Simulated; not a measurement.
**128-atom supercell of zincblende BeTe**

What do PBEsol, HSE06 and r²SCAN give for the perfect crystal in this cell, and at what cost?

Method: density functional theory, PAW datasets, plane waves.

### Step 1. The system as built

128 atoms (64 Be, 64 Te); a = 15.853 Å, b = 15.853 Å, c = 15.853 Å, α = 60.00°, β = 60.00°, γ = 60.00°.

Steps to follow: (2) PBEsol single point at the single k point (¼, ¼, ¼), on 1 × data-centre GPU with 8 threads; (3) HSE06 single point at the single k point (¼, ¼, ¼), on 1 × data-centre GPU with 8 threads; (4) r²SCAN single point at the single k point (¼, ¼, ¼), on 1 × data-centre GPU with 8 threads.

### Step 2. Single point with PBEsol

The input, in.yaml:

```yaml
crystal:
  lattice:
    - [0.000000, 11.209443, 11.209443]
    - [11.209443, 0.000000, 11.209443]
    - [11.209443, 11.209443, 0.000000]
  atoms:
    - { symbol: Be, position: [0.000000, 0.000000, 0.000000] }
    - { symbol: Be, position: [0.500000, 0.000000, 0.000000] }
    - { symbol: Be, position: [0.000000, 0.500000, 0.000000] }
    - { symbol: Be, position: [0.000000, 0.000000, 0.500000] }
    - { symbol: Be, position: [0.250000, 0.250000, 0.250000] }
    - { symbol: Be, position: [0.500000, 0.500000, 0.000000] }
    - { symbol: Be, position: [0.500000, 0.000000, 0.500000] }
    - { symbol: Be, position: [0.750000, 0.250000, 0.250000] }
    - { symbol: Be, position: [0.000000, 0.500000, 0.500000] }
    - { symbol: Be, position: [0.250000, 0.750000, 0.250000] }
    - { symbol: Be, position: [0.250000, 0.250000, 0.750000] }
    - { symbol: Be, position: [0.500000, 0.500000, 0.500000] }
    - { symbol: Be, position: [0.750000, 0.750000, 0.250000] }
    - { symbol: Be, position: [0.750000, 0.250000, 0.750000] }
    - { symbol: Be, position: [0.250000, 0.750000, 0.750000] }
    - { symbol: Be, position: [0.750000, 0.750000, 0.750000] }
    - { symbol: Be, position: [0.000000, 0.000000, 0.250000] }
    - { symbol: Be, position: [0.250000, 0.250000, 0.000000] }
    - { symbol: Be, position: [0.500000, 0.000000, 0.250000] }
    - { symbol: Be, position: [0.750000, 0.250000, 0.000000] }
    - { symbol: Be, position: [0.000000, 0.500000, 0.250000] }
    - { symbol: Be, position: [0.250000, 0.750000, 0.000000] }
    - { symbol: Be, position: [0.000000, 0.000000, 0.750000] }
    - { symbol: Be, position: [0.250000, 0.250000, 0.500000] }
    - { symbol: Be, position: [0.500000, 0.500000, 0.250000] }
    - { symbol: Be, position: [0.750000, 0.750000, 0.000000] }
    - { symbol: Be, position: [0.500000, 0.000000, 0.750000] }
    - { symbol: Be, position: [0.750000, 0.250000, 0.500000] }
    - { symbol: Be, position: [0.000000, 0.500000, 0.750000] }
    - { symbol: Be, position: [0.250000, 0.750000, 0.500000] }
    - { symbol: Be, position: [0.500000, 0.500000, 0.750000] }
    - { symbol: Be, position: [0.750000, 0.750000, 0.500000] }
    - { symbol: Be, position: [0.000000, 0.250000, 0.000000] }
    - { symbol: Be, position: [0.250000, 0.000000, 0.250000] }
    - { symbol: Be, position: [0.500000, 0.250000, 0.000000] }
    - { symbol: Be, position: [0.750000, 0.000000, 0.250000] }
    - { symbol: Be, position: [0.000000, 0.750000, 0.000000] }
    - { symbol: Be, position: [0.000000, 0.250000, 0.500000] }
    - { symbol: Be, position: [0.250000, 0.500000, 0.250000] }
    - { symbol: Be, position: [0.500000, 0.750000, 0.000000] }
    - { symbol: Be, position: [0.250000, 0.000000, 0.750000] }
    - { symbol: Be, position: [0.500000, 0.250000, 0.500000] }
    - { symbol: Be, position: [0.750000, 0.500000, 0.250000] }
    - { symbol: Be, position: [0.750000, 0.000000, 0.750000] }
    - { symbol: Be, position: [0.000000, 0.750000, 0.500000] }
    - { symbol: Be, position: [0.250000, 0.500000, 0.750000] }
    - { symbol: Be, position: [0.500000, 0.750000, 0.500000] }
    - { symbol: Be, position: [0.750000, 0.500000, 0.750000] }
    - { symbol: Be, position: [0.250000, 0.000000, 0.000000] }
    - { symbol: Be, position: [0.750000, 0.000000, 0.000000] }
    - { symbol: Be, position: [0.000000, 0.250000, 0.250000] }
    - { symbol: Be, position: [0.250000, 0.500000, 0.000000] }
    - { symbol: Be, position: [0.250000, 0.000000, 0.500000] }
    - { symbol: Be, position: [0.500000, 0.250000, 0.250000] }
    - { symbol: Be, position: [0.750000, 0.500000, 0.000000] }
    - { symbol: Be, position: [0.750000, 0.000000, 0.500000] }
    - { symbol: Be, position: [0.000000, 0.750000, 0.250000] }
    - { symbol: Be, position: [0.000000, 0.250000, 0.750000] }
    - { symbol: Be, position: [0.250000, 0.500000, 0.500000] }
    - { symbol: Be, position: [0.500000, 0.750000, 0.250000] }
    - { symbol: Be, position: [0.500000, 0.250000, 0.750000] }
    - { symbol: Be, position: [0.750000, 0.500000, 0.500000] }
    - { symbol: Be, position: [0.000000, 0.750000, 0.750000] }
    - { symbol: Be, position: [0.500000, 0.750000, 0.750000] }
    - { symbol: Te, position: [0.062500, 0.062500, 0.062500] }
    - { symbol: Te, position: [0.562500, 0.062500, 0.062500] }
    - { symbol: Te, position: [0.062500, 0.562500, 0.062500] }
    - { symbol: Te, position: [0.062500, 0.062500, 0.562500] }
    - { symbol: Te, position: [0.312500, 0.312500, 0.312500] }
    - { symbol: Te, position: [0.562500, 0.562500, 0.062500] }
    - { symbol: Te, position: [0.562500, 0.062500, 0.562500] }
    - { symbol: Te, position: [0.812500, 0.312500, 0.312500] }
    - { symbol: Te, position: [0.062500, 0.562500, 0.562500] }
    - { symbol: Te, position: [0.312500, 0.812500, 0.312500] }
    - { symbol: Te, position: [0.312500, 0.312500, 0.812500] }
    - { symbol: Te, position: [0.562500, 0.562500, 0.562500] }
    - { symbol: Te, position: [0.812500, 0.812500, 0.312500] }
    - { symbol: Te, position: [0.812500, 0.312500, 0.812500] }
    - { symbol: Te, position: [0.312500, 0.812500, 0.812500] }
    - { symbol: Te, position: [0.812500, 0.812500, 0.812500] }
    - { symbol: Te, position: [0.062500, 0.062500, 0.312500] }
    - { symbol: Te, position: [0.312500, 0.312500, 0.062500] }
    - { symbol: Te, position: [0.562500, 0.062500, 0.312500] }
    - { symbol: Te, position: [0.812500, 0.312500, 0.062500] }
    - { symbol: Te, position: [0.062500, 0.562500, 0.312500] }
    - { symbol: Te, position: [0.312500, 0.812500, 0.062500] }
    - { symbol: Te, position: [0.062500, 0.062500, 0.812500] }
    - { symbol: Te, position: [0.312500, 0.312500, 0.562500] }
    - { symbol: Te, position: [0.562500, 0.562500, 0.312500] }
    - { symbol: Te, position: [0.812500, 0.812500, 0.062500] }
    - { symbol: Te, position: [0.562500, 0.062500, 0.812500] }
    - { symbol: Te, position: [0.812500, 0.312500, 0.562500] }
    - { symbol: Te, position: [0.062500, 0.562500, 0.812500] }
    - { symbol: Te, position: [0.312500, 0.812500, 0.562500] }
    - { symbol: Te, position: [0.562500, 0.562500, 0.812500] }
    - { symbol: Te, position: [0.812500, 0.812500, 0.562500] }
    - { symbol: Te, position: [0.062500, 0.312500, 0.062500] }
    - { symbol: Te, position: [0.312500, 0.062500, 0.312500] }
    - { symbol: Te, position: [0.562500, 0.312500, 0.062500] }
    - { symbol: Te, position: [0.812500, 0.062500, 0.312500] }
    - { symbol: Te, position: [0.062500, 0.812500, 0.062500] }
    - { symbol: Te, position: [0.062500, 0.312500, 0.562500] }
    - { symbol: Te, position: [0.312500, 0.562500, 0.312500] }
    - { symbol: Te, position: [0.562500, 0.812500, 0.062500] }
    - { symbol: Te, position: [0.312500, 0.062500, 0.812500] }
    - { symbol: Te, position: [0.562500, 0.312500, 0.562500] }
    - { symbol: Te, position: [0.812500, 0.562500, 0.312500] }
    - { symbol: Te, position: [0.812500, 0.062500, 0.812500] }
    - { symbol: Te, position: [0.062500, 0.812500, 0.562500] }
    - { symbol: Te, position: [0.312500, 0.562500, 0.812500] }
    - { symbol: Te, position: [0.562500, 0.812500, 0.562500] }
    - { symbol: Te, position: [0.812500, 0.562500, 0.812500] }
    - { symbol: Te, position: [0.312500, 0.062500, 0.062500] }
    - { symbol: Te, position: [0.812500, 0.062500, 0.062500] }
    - { symbol: Te, position: [0.062500, 0.312500, 0.312500] }
    - { symbol: Te, position: [0.312500, 0.562500, 0.062500] }
    - { symbol: Te, position: [0.312500, 0.062500, 0.562500] }
    - { symbol: Te, position: [0.562500, 0.312500, 0.312500] }
    - { symbol: Te, position: [0.812500, 0.562500, 0.062500] }
    - { symbol: Te, position: [0.812500, 0.062500, 0.562500] }
    - { symbol: Te, position: [0.062500, 0.812500, 0.312500] }
    - { symbol: Te, position: [0.062500, 0.312500, 0.812500] }
    - { symbol: Te, position: [0.312500, 0.562500, 0.562500] }
    - { symbol: Te, position: [0.562500, 0.812500, 0.312500] }
    - { symbol: Te, position: [0.562500, 0.312500, 0.812500] }
    - { symbol: Te, position: [0.812500, 0.562500, 0.562500] }
    - { symbol: Te, position: [0.062500, 0.812500, 0.812500] }
    - { symbol: Te, position: [0.562500, 0.812500, 0.812500] }
  symmetry: { detect: false }
kpoints:
  mp_grid: { grid: [1, 1, 1], shift: [0.25, 0.25, 0.25] }
hamiltonian:
  xc: pbesol
scf:
  occupations: { method: fermi_dirac, width: 0.01 }
output:
  forces: true
  eigenvalues: true
  stress: true
  populations: true
  eigenstates: { kpoints: [[0.25, 0.25, 0.25]], e_range: [-6.0, 6.0], localisation: true }
```

Only the run's report was kept, not its log:

```
                   item            value
            plane waves            55345
               k points                1
                  bands              704
              electrons             1152
         SCF iterations                9
       free energy (eV)     -447521.5988
E at zero smearing (eV)     -447521.5988
      Fermi energy (eV)            8.467
   largest force (eV/Å)  0.021 on atom 1
         pressure (GPa)             0.23
```

It took 40 s on 1 × data-centre GPU with 8 threads, shared host; peak host memory 6.2 GiB.

At the single k point (¼, ¼, ¼) the filled levels end at 7.449 eV and the empty ones begin at 9.489 eV, a spacing of 2.04 eV.

Frontier states and how far they spread:

```
level (eV)  spin  filling  atoms sharing it  main element  its share  largest atom
     -0.40  both     2.00             114.1            Te       0.67             –
     -0.40  both     2.00             114.1            Te       0.67             –
     -0.35  both     2.00             112.5            Te       0.69             –
      0.00  both     2.00             108.6            Te       0.71             –
      0.00  both     2.00             108.6            Te       0.71             –
      2.04  both     0.00             117.5            Be       0.64             –
      2.04  both     0.00             117.7            Be       0.64             –
      2.04  both     0.00             117.8            Be       0.64             –
```

### Step 3. HSE06 single point

in.yaml: that of step 2 with these lines changed.

```diff
@@ -138,3 +138,3 @@
 hamiltonian:
-  xc: pbesol
+  xc: hse06
 scf:
@@ -144,3 +144,2 @@
   eigenvalues: true
-  stress: true
   populations: true
```

Only the run's report was kept, not its log:

```
                   item             value
            plane waves             55345
               k points                 1
                  bands               704
              electrons              1152
         SCF iterations                18
   outer exchange loops                 2
       free energy (eV)      -453001.5279
E at zero smearing (eV)      -453001.5279
      Fermi energy (eV)             8.507
   largest force (eV/Å)  0.019 on atom 67
```

It took 4.3 min on 1 × data-centre GPU with 8 threads, shared host; peak host memory 11 GiB.

Top filled level 7.081 eV, lowest empty level 9.937 eV: 2.86 eV apart at the single k point (¼, ¼, ¼).

The states next to the gap (eigenstates.tsv), from the top filled level:

```
level (eV)  spin  filling  atoms sharing it  main element  its share  largest atom
     -0.42  both     2.00             113.8            Te       0.68             –
     -0.42  both     2.00             113.8            Te       0.68             –
     -0.35  both     2.00             112.3            Te       0.69             –
      0.00  both     2.00             109.0            Te       0.71             –
      0.00  both     2.00             109.0            Te       0.71             –
      2.86  both     0.00             118.0            Be       0.64             –
      2.86  both     0.00             118.1            Be       0.64             –
      2.86  both     0.00             118.3            Be       0.64             –
```

### Step 4. Single point with r²SCAN

in.yaml: that of step 3 with these lines changed.

```diff
@@ -138,3 +138,3 @@
 hamiltonian:
-  xc: hse06
+  xc: r2scan
 scf:
```

From the report of the run (the log itself wasn't saved):

```
                   item            value
            plane waves            71441
               k points                1
                  bands              704
              electrons             1152
         SCF iterations                8
       free energy (eV)     -453698.9219
E at zero smearing (eV)     -453698.9219
      Fermi energy (eV)            8.640
   largest force (eV/Å)  0.017 on atom 1
```

Run time: 54 s. Hardware: 1 × data-centre GPU with 8 threads, shared host; peak host memory 11 GiB.

Top filled level 7.386 eV, lowest empty level 9.899 eV: 2.51 eV apart at the single k point (¼, ¼, ¼).

Frontier states and how far they spread:

```
level (eV)  spin  filling  atoms sharing it  main element  its share  largest atom
     -0.41  both     2.00             113.1            Te       0.68             –
     -0.41  both     2.00             113.1            Te       0.68             –
     -0.34  both     2.00             111.5            Te       0.69             –
      0.00  both     2.00             107.8            Te       0.72             –
      0.00  both     2.00             107.8            Te       0.72             –
      2.51  both     0.00             118.4            Be       0.64             –
      2.51  both     0.00             118.7            Be       0.64             –
      2.51  both     0.00             118.7            Be       0.64             –
```

### Step 5. Outcome

| level | time | top filled to lowest empty (eV) | energy (eV/atom) | pressure (GPa) |
| --- | --- | --- | --- | --- |
| PBEsol | 40 s (GPU) | 2.04 | -3496.2625 | 0.23 |
| HSE06 | 4.3 min (GPU) | 2.86 | -3539.0744 | - |
| r²SCAN | 54 s (GPU) | 2.51 | -3544.5228 | - |

At the same k points, PBEsol gives a spacing 0.82 eV smaller and r²SCAN gives a spacing 0.34 eV smaller than the 2.86 eV of HSE06. The HSE06 single point took about 6.4 times as long as the PBEsol one on the same kind of device. No spin–orbit coupling is included; with elements this heavy it would shift the edges. With one k point the spacing samples only the states that fold onto it, so it can exceed the gap over the zone.
